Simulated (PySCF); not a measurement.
**Si2N2H5O (SMILES O[SiH]1[N][SiH2]N1): levels of theory compared**

Wanted: a comparison of 3 runs (UHF/ANO-RCC-MB, UHF/ANO-RCC-VDZ, UHF/ANO-RCC-VDZP) of Si2N2H5O. The job is set up through a Python script.

The calculation is run with PySCF 2.14.0.

**1. The molecule**

Si2N2H5O: 10 atoms, total charge 0, spin state doublet. SMILES: `O[SiH]1[N][SiH2]N1`. Geometry: relaxed at GFN2-xTB. This is one conformer, not always the lowest.

Bond lengths: O1–Si2 1.613 Å, Si2–N3 1.720 Å, N3–Si4 1.709 Å, Si2–N5 1.785 Å, Si4–N5 1.790 Å, O1–H6 0.954 Å, Si2–H7 1.443 Å, Si4–H8 1.456 Å, Si4–H9 1.458 Å, N5–H10 1.007 Å. Some angles: O1–Si2–N3 121.1°, O1–Si2–N5 113.0°, N3–Si2–N5 81.2°, Si2–N3–Si4 101.0°, N3–Si4–N5 81.4°, Si2–N5–Si4 95.5°, O1–Si2–H7 103.9°, N3–Si2–H7 121.1°, N5–Si2–H7 115.6°, Si2–O1–H6 120.4°.

**2. The polarisability at UHF/ANO-RCC-MB (sfX2C) (run 1)**

calc.py

```python
# O[SiH]1[N][SiH2]N1
import numpy
from pyscf import gto
from pyscf.prop.polarizability import uhf

system = gto.M(
    atom='''
O       -0.939550       1.199360       1.746530
Si       0.309950       0.732680       0.839460
N        0.738260      -0.928160       0.705880
Si       0.137390      -1.295410      -0.851160
N       -0.128610       0.474770      -0.871500
H       -1.746150       0.690170       1.756460
H        1.311120       1.743230       1.082120
H        1.120350      -1.718110      -1.838490
H       -1.176100      -1.908720      -1.007600
H        0.373320       1.010200      -1.561700
''',
    spin=1,
    verbose=3,
    max_memory=1860,
    basis='ano-rcc-mb',
)

myscf = system.UHF()
myscf = myscf.sfx2c1e()
myscf.conv_tol = 1e-10
myscf.kernel()
if not myscf.converged:
    myscf = myscf.newton().run(myscf.mo_coeff, myscf.mo_occ)

e_final = myscf.e_tot
print(f'total energy: {e_final:.8f} hartree')
pol = uhf.Polarizability(myscf)
alpha = pol.polarizability()
print('isotropic polarizability %.4f bohr^3' % (numpy.trace(alpha) / 3))
alpha_w = pol.polarizability_with_freq(freq=0.0774)
beta = pol.hyper_polarizability()
```

The run is started by

```bash
$ OMP_NUM_THREADS=1 python calc.py
```

Log:

```text
converged SCF energy = -765.456073314892  <S^2> = 0.76885197  2S+1 = 2.018764
total energy: -765.45607331 hartree
isotropic polarizability 35.4233 bohr^3
```

It took 6 s on 1 thread of AMD EPYC 9R14 (Zen 4), shared host; peak memory 0.16 GiB.

**3. The response to a field at UHF/ANO-RCC-VDZ (sfX2C) (run 2)**

run.py

```python
import numpy
from pyscf import gto
from pyscf.prop.polarizability import uhf

mol = gto.M(
    atom='''
O     -1.775492     2.266462     3.300463
Si     0.585721     1.384565     1.586349
N      1.395109    -1.753968     1.333920
Si     0.259629    -2.447970    -1.608459
N     -0.243038     0.897185    -1.646896
H     -3.299745     1.304232     3.319228
H      2.477658     3.294227     2.044910
H      2.117155    -3.246757    -3.474243
H     -2.222507    -3.606958    -1.904088
H      0.705473     1.909001    -2.951185
''',
    spin=1,
    basis='ano-rcc-vdz',
    max_memory=1860,
    unit='bohr',
    verbose=3,
)

mf = mol.UHF()
mf = mf.x2c()
mf.conv_tol = 1e-10
mf.kernel()
if not mf.converged:
    mf = mf.newton().run(mf.mo_coeff, mf.mo_occ)

e_final = mf.e_tot
print('Final energy', e_final)
pol = uhf.Polarizability(mf)
alpha = pol.polarizability()
print('isotropic polarizability %.4f bohr^3' % (numpy.trace(alpha) / 3))
alpha_w = pol.polarizability_with_freq(freq=0.0774)
beta = pol.hyper_polarizability()
```

The run is started by

```bash
$ OMP_NUM_THREADS=1 python run.py
```

Log:

```text
converged SCF energy = -765.764444054606  <S^2> = 0.76529782  2S+1 = 2.0152398
Final energy -765.764444054606
isotropic polarizability 50.7409 bohr^3
```

Wall time 8.4 s (1 thread of AMD EPYC 9R14 (Zen 4), shared host); peak memory 0.17 GiB.

**4. The polarisability at UHF/ANO-RCC-VDZP (sfX2C) (run 3)**

geometry.xyz

```xyz
10

O     -0.939550     1.199360     1.746530
Si     0.309950     0.732680     0.839460
N      0.738260    -0.928160     0.705880
Si     0.137390    -1.295410    -0.851160
N     -0.128610     0.474770    -0.871500
H     -1.746150     0.690170     1.756460
H      1.311120     1.743230     1.082120
H      1.120350    -1.718110    -1.838490
H     -1.176100    -1.908720    -1.007600
H      0.373320     1.010200    -1.561700
```

calc.py

```python
# O[SiH]1[N][SiH2]N1
import numpy
from pyscf import gto, scf
from pyscf.prop.polarizability import uhf

system = gto.Mole()
system.atom = 'geometry.xyz'
system.verbose = 3
system.basis = 'ano-rcc-vdzp'
system.spin = 1
system.max_memory = 1860
system.build()

mf = scf.UHF(system)
mf = mf.x2c()
mf.conv_tol = 1e-10
mf.kernel()
if not mf.converged:
    mf = mf.newton().run(mf.mo_coeff, mf.mo_occ)

e_tot = mf.e_tot
print('E = %.10f Eh' % e_tot)
pol = uhf.Polarizability(mf)
alpha = pol.polarizability()
print('isotropic polarizability %.4f bohr^3' % (numpy.trace(alpha) / 3))
alpha_w = pol.polarizability_with_freq(freq=0.0774)
beta = pol.hyper_polarizability()
```

The run is started by

```bash
$ OMP_NUM_THREADS=1 python calc.py
```

Log:

```text
converged SCF energy = -766.00073995939  <S^2> = 0.77011271  2S+1 = 2.0200126
E = -766.0007399594 Eh
isotropic polarizability 53.3133 bohr^3
```

Run time: 47 s. Hardware: 1 thread of AMD EPYC 9R14 (Zen 4), shared host; peak memory 0.32 GiB.

**5. The series**

| run | level | energy (Eh) | dipole moment (D) | HOMO energy (eV) | LUMO energy (eV) | wall time |
| --- | --- | --- | --- | --- | --- | --- |
| 1 | UHF/ANO-RCC-MB (sfX2C) | -765.456073 | 1.54 | -10.48 | 3.86 | 6 s |
| 2 | UHF/ANO-RCC-VDZ (sfX2C) | -765.764444 | 2.42 | -10.59 | 1.51 | 8.4 s |
| 3 | UHF/ANO-RCC-VDZP (sfX2C) | -766.000740 | 1.45 | -10.47 | 1.74 | 47 s |

**6. Results**

| quantity | value |
| --- | --- |
| run 3: total energy | -766.00074 Eh |
| run 3: dipole moment | 1.45 D |
| run 3: HOMO energy (highest over α and β) | -10.47 eV |
| run 3: LUMO energy (lowest over α and β) | 1.74 eV |
| run 3: ⟨S²⟩ | 0.770 |
| run 3: mean static polarisability | 53.3 bohr³ |
| run 3: mean polarisability at ω = 0.0774 Eh | 54.4 bohr³ |

What this shows: The dipole moment (its size) runs from 1.45 D (UHF/ANO-RCC-VDZP) to 2.42 D (UHF/ANO-RCC-VDZ). In run 1 the basis is minimal, so the values are rough. All runs together took 61 s, the longest 47 s.
